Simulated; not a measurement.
# Al4Ir: from a guess to a relaxed structure, part 2 of 2

The task: take a trial cell of Al4Ir to zero force and stress.

DFT PBE, scalar-relativistic, plane waves, PAW. The steps go on from the part before.

### Step 4. Spin check on a coarse mesh

Contents of input.yaml:

```yaml
crystal:
  lattice:
    - [-2.3550711945, 2.6507168382, 3.4777053773]
    - [2.3550711945, -2.6507168382, 3.4777053773]
    - [2.3550711945, 2.6507168382, -3.4777053773]
  atoms:
    - { symbol: Al, position: [0.5743584513, 0.3222058686, 0.2521525827] }
    - { symbol: Al, position: [0.070053286, 0.3222058686, 0.7478474173] }
    - { symbol: Al, position: [0.4256415487, 0.6777941314, 0.7478474173] }
    - { symbol: Al, position: [0.929946714, 0.6777941314, 0.2521525827] }
    - { symbol: Ir, position: [0.0, 0.0, 0.0], spin: 1.0 }
basis:
  ecutwfc: 420
kpoints:
  mp_grid: { grid: [6, 6, 6] }
hamiltonian:
  xc: pbe
scf:
  occupations: { method: gaussian, width: 0.1 }
  lower_state_search: "off"
output:
  forces: true
  stress: true
  eigenvalues: true
  populations: true
magnetization:
  spin_polarized: true
```

Command:

```
$ dft run input.yaml --threads 1 --pin off --max-ram 2560MiB --backend cpu --events-out ev --progress --plain --runs-dir out
```

What it wrote (excerpt; [...] marks lines left out):

```text
[...]
SCF converged after 15 iterations
Magnetization: 0.0000 μB (14.5000 up, 14.5000 down)
Absolute magnetization: 0.0000 μB (∫|ρ↑−ρ↓|, with the PAW one-centre terms)
Spin contamination: 0.0000 ħ² per cell (⟨S²⟩ above its minimum at these occupations)
Per-site moments (μB) at R_I (Å): [(2.475826342427435e-7, 1.0202207511131134), (2.475826342631009e-7, 1.0202207511131132), (2.4758263425641717e-7, 1.0202207511131132), (2.4758263433383e-7, 1.0202207511131134), (2.982879321833271e-8, 1.0764090842023462)]
Free energy (F): -14085.342169 eV
[...]
E sigma→0 (E₀):  -14085.337608 eV
Entropy (-TS):   -0.009122 eV (-1.824 meV/atom)
Fermi energy:    9.846189 eV
[...]
--- Forces (eV/Å), atoms counted from 1 ---
  atom   1  Al     0.00000000    -0.00962960    -0.01308369
  atom   2  Al     0.00000000     0.00962960    -0.01308369
  atom   3  Al     0.00000000     0.00962960     0.01308369
  atom   4  Al     0.00000000    -0.00962960     0.01308369
  atom   5  Ir     0.00000000     0.00000000     0.00000000
[...]
--- Stress (GPa, compression-positive) ---
       -0.160820       0.000000       0.000000
        0.000000       0.124145       0.000000
        0.000000       0.000000       0.171763
  P = ⅓ Tr σ = 0.0450 GPa (0.450 kbar)
--- Band table (eV; the first three rows and the last of 92) ---
  k-point 0 ↑: bands = ["-82.4683", "-39.4440", "-39.3412", "-39.2642", "-0.9453", "4.4925", "5.1972", "5.2332", "6.2381", "6.8350", "7.0346", "7.4977", "8.4898", "8.6028", "10.1240", "10.8297", "11.0652", "11.6368", "11.8366", "12.2313"]
[...]
--- Löwdin populations: 5 sites ---
  site symbol       q [e]    m [muB]
     0     Al      3.0299     0.0000
     1     Al      3.0299     0.0000
     2     Al      3.0299     0.0000
     3     Al      3.0299     0.0000
     4     Ir     16.6133     0.0000
  spilling = 0.009213 (of n_electrons = 29.000000)
```

It took 18 s on 1 thread of Arm Neoverse V1, shared host; peak memory 0.41 GiB.

Per atom:

```tsv
atom	Löwdin electrons
Al1	3.03
Al2	3.03
Al3	3.03
Al4	3.03
Ir5	16.61
```

The Löwdin counts miss 0.27 of the 29 electrons, which the atomic orbitals do not span, so they are no charges.

The same cell is solved with trial moments on Ir. The largest site moment that stays is 0.00 μB and the cell's total 0.00 μB. The workflow keeps spin only above 0.25 μB on a site, so the next run goes without spin.

### Step 5. Final relaxation

The end of the coarse run is made exact in the group found at a tolerance of 0.06 Å and reduced to its primitive cell.

input.yaml: that of step 4 with these lines changed.

```diff
@@ -10,3 +10,3 @@
     - { symbol: Al, position: [0.929946714, 0.6777941314, 0.2521525827] }
-    - { symbol: Ir, position: [0.0, 0.0, 0.0], spin: 1.0 }
+    - { symbol: Ir, position: [0.0, 0.0, 0.0] }
 basis:
@@ -14,3 +14,3 @@
 kpoints:
-  mp_grid: { grid: [6, 6, 6] }
+  mp_grid: { grid: [10, 10, 10] }
 hamiltonian:
@@ -19,3 +19,2 @@
   occupations: { method: gaussian, width: 0.1 }
-  lower_state_search: "off"
 output:
@@ -24,4 +23,10 @@
   eigenvalues: true
-  populations: true
-magnetization:
-  spin_polarized: true
+  write_density: true
+  write_potential: true
+  elf: true
+  volumetric_format: npy
+relax:
+  adjacent_minimum: "off"
+  f_tol: 0.01
+  max_steps: 80
+  cell: { stress_tol: 0.05 }
```

Command:

```
$ dft run input.yaml --threads 1 --pin off --max-ram 2560MiB --backend cpu --events-out ev --progress --plain --runs-dir out
```

What it wrote (excerpt; [...] marks lines left out):

```text
Warning: RAYON_NUM_THREADS=1 ignored (pool sized by the plan → 1); use --threads N
[...]
[... 4 set-up lines as earlier in the session ...]
[...]
Crystal: 5 atoms, lattice volume = 86.840 Å³
Basis set: ecut = 420 eV, 1701 PW (Γ), exchange–correlation on 72×72×72 points (8 copies of the dense FFT grid, shifted against one another)
Bands: 20, of which v1, the nominal top of the filled ones, is band 15 counted from 1 (14 counted from 0)
[... 1 set-up line as earlier in the session ...]
Space group: Immm (ITA 71), of the structure as read, at distance tolerance 4.4e-5 Å
k-points: 171 of 1000
[...]
SCF iter   1: F=—  HF=-14085.346358 eV  |F-HF|=—  |Δ(HF+E_count)|=         —  Δρ=6.75e-3  dr2=4.74e-2  ethr=1.77e-3  ⟨swp⟩=6.8  Hψ=18651  notcnv=0
[...]
--- Relaxed structure (2 steps of the walk, 2 accepted, 1 SCFs on fresh bases) ---
  F+E_penalty+E_count = -14085.33290072 eV   max|allowed force component| = 4.264e-3 eV/Å   (the final SCF, on the basis selected at the relaxed cell)
  cell:  # Å, volume = 86.8451 Å³
    - [-2.3524407869313575, 2.653271945917002, 3.4784421683219677]
    - [2.3524407869313575, -2.653271945917002, 3.4784421683219677]
    - [2.3524407869313575, 2.653271945917002, -3.4784421683219677]
  atoms:
    - { symbol: Al, position: [0.5742488872545263, 0.32213544605135574, 0.25211344120317064] }
    - { symbol: Al, position: [0.07002200484818524, 0.3221354460513558, 0.7478865587968294] }
    - { symbol: Al, position: [0.42575111274547356, 0.6778645539486441, 0.7478865587968294] }
    - { symbol: Al, position: [0.9299779951518146, 0.6778645539486442, 0.25211344120317053] }
    - { symbol: Ir, position: [-3.1175791358359712e-21, -3.1175791358359712e-21, 0.0] }
```

It took 56 s on 1 thread of Arm Neoverse V1, shared host; peak memory 0.53 GiB.

Relaxation path:

| step | energy from step 1 (eV/cell) | largest force component (eV/Å) | pressure (GPa) | volume (Å³) |
| --- | --- | --- | --- | --- |
| 1 | 0.0000 | 0.0175 | 0.01 | 86.84 |
| 2 | -0.0001 | 0.0043 | 0.00 | 86.85 |
| 3 | -0.0001 | 0.0043 | 0.00 | 86.85 |

Step 1 is the start. Step 3 repeats the geometry before it on a plane-wave basis chosen anew for that cell, so its energy need not be comparable with the rows above.

Lengths and angles in the start's conventional setting:

|  | before | after | change |
| --- | --- | --- | --- |
| a (Å) | 4.710 | 4.705 | -0.1 % |
| b (Å) | 5.301 | 5.307 | +0.1 % |
| c (Å) | 6.955 | 6.957 | 0.0 % |
| volume (Å³/atom) | 17.37 | 17.37 | 0.0 % |
| shortest distance (Å) | 2.473 | 2.475 | +0.1 % |
| space group (0.01 Å) | Immm | Immm | same |

Forces and stress were held to the start's 8 operations: a distortion of lower symmetry was not tested.

Axes a, b and c in the maps are those of this run's conventional cell (a, b, c = 4.705, 5.307, 6.957 Å).

Density in a lattice plane of the grid's cell (edges 5.31 and 6.96 Å, at 0.000 of the third edge), which holds Al and Ir.

Ten even steps from ' ' (0.02 e/Å³) to '@' (8.91 e/Å³):
```
@@##--..                      ..--##
--::..                          ..::
                                    
                                    
                                    
                                    
                                    
                                    
                                    
                                    
                                    
                                    
                                    
                                    
                                    
                                    
                                    
--::..                          ..::
@@##--..                      ..--##
@@@@++..                      ..++@@
```
Columns run along the first of these edges and rows up along the second, over one cell in 18 and 20 even steps from the bottom left corner. Atoms in the plane (fractional): Al at (0.25, 0.32), Al at (0.75, 0.32), Al at (0.75, 0.68), Al at (0.25, 0.68), Ir at (0.00, 0.00).

ELF in the same plane.

Ten even steps from '0' (0.02) to '9' (0.85):
```
776433210001233467
654345421112454345
334567644344676543
556776666666667765
777300268886200377
774012048884011047
874011037773011047
887411245554211478
889987653335678998
899999753235799999
889987653335678998
887411245554211478
874011037773011047
774011048884021047
777300268886200377
556776666666667765
334567644344676543
654345421112454345
776433210001233467
368533210001233586
```
Columns run along the first of these edges and rows up along the second, over one cell in 18 and 20 even steps from the bottom left corner. Atoms in the plane (fractional): Al at (0.25, 0.32), Al at (0.75, 0.32), Al at (0.75, 0.68), Al at (0.25, 0.68), Ir at (0.00, 0.00).

Both are smooth fields of the valence electrons: close to the nuclei they are not physical.

Outside the cores ELF peaks at 0.85 on the Al–Al line, 1.3 Å from Al; 0.68 beside Al, off the lines to its neighbours, 1.1 Å from Al; 0.68 on the Al–Ir line, 1.0 Å from Al.

### Step 6. Summary of results

This closing draws on all 2 parts. Changes of volume or cell count from the first structure of part 1.

| quantity | value |
| --- | --- |
| symmetry at the end (tolerance 0.05 Å) | space group Immm (No. 71) |
| conventional cell | a = 4.705 Å, b = 5.307 Å, c = 6.957 Å, α = 90.00°, β = 90.00°, γ = 90.00° |
| volume | 17.37 Å³/atom |
| energy over the elements | 0.00 eV/atom |
| gap on the mesh | none (metal) |

What this shows: The space group Immm (No. 71) is kept, and the volume per atom grows by 36.4 % from the first guess. The formation energy of this structure is too near zero to say whether it is bound against the elements. No finished test with a distortion of lower symmetry is shown, so the end may be a saddle point. Spin-orbit coupling is left out for Ir. Other magnetic orders were not searched.
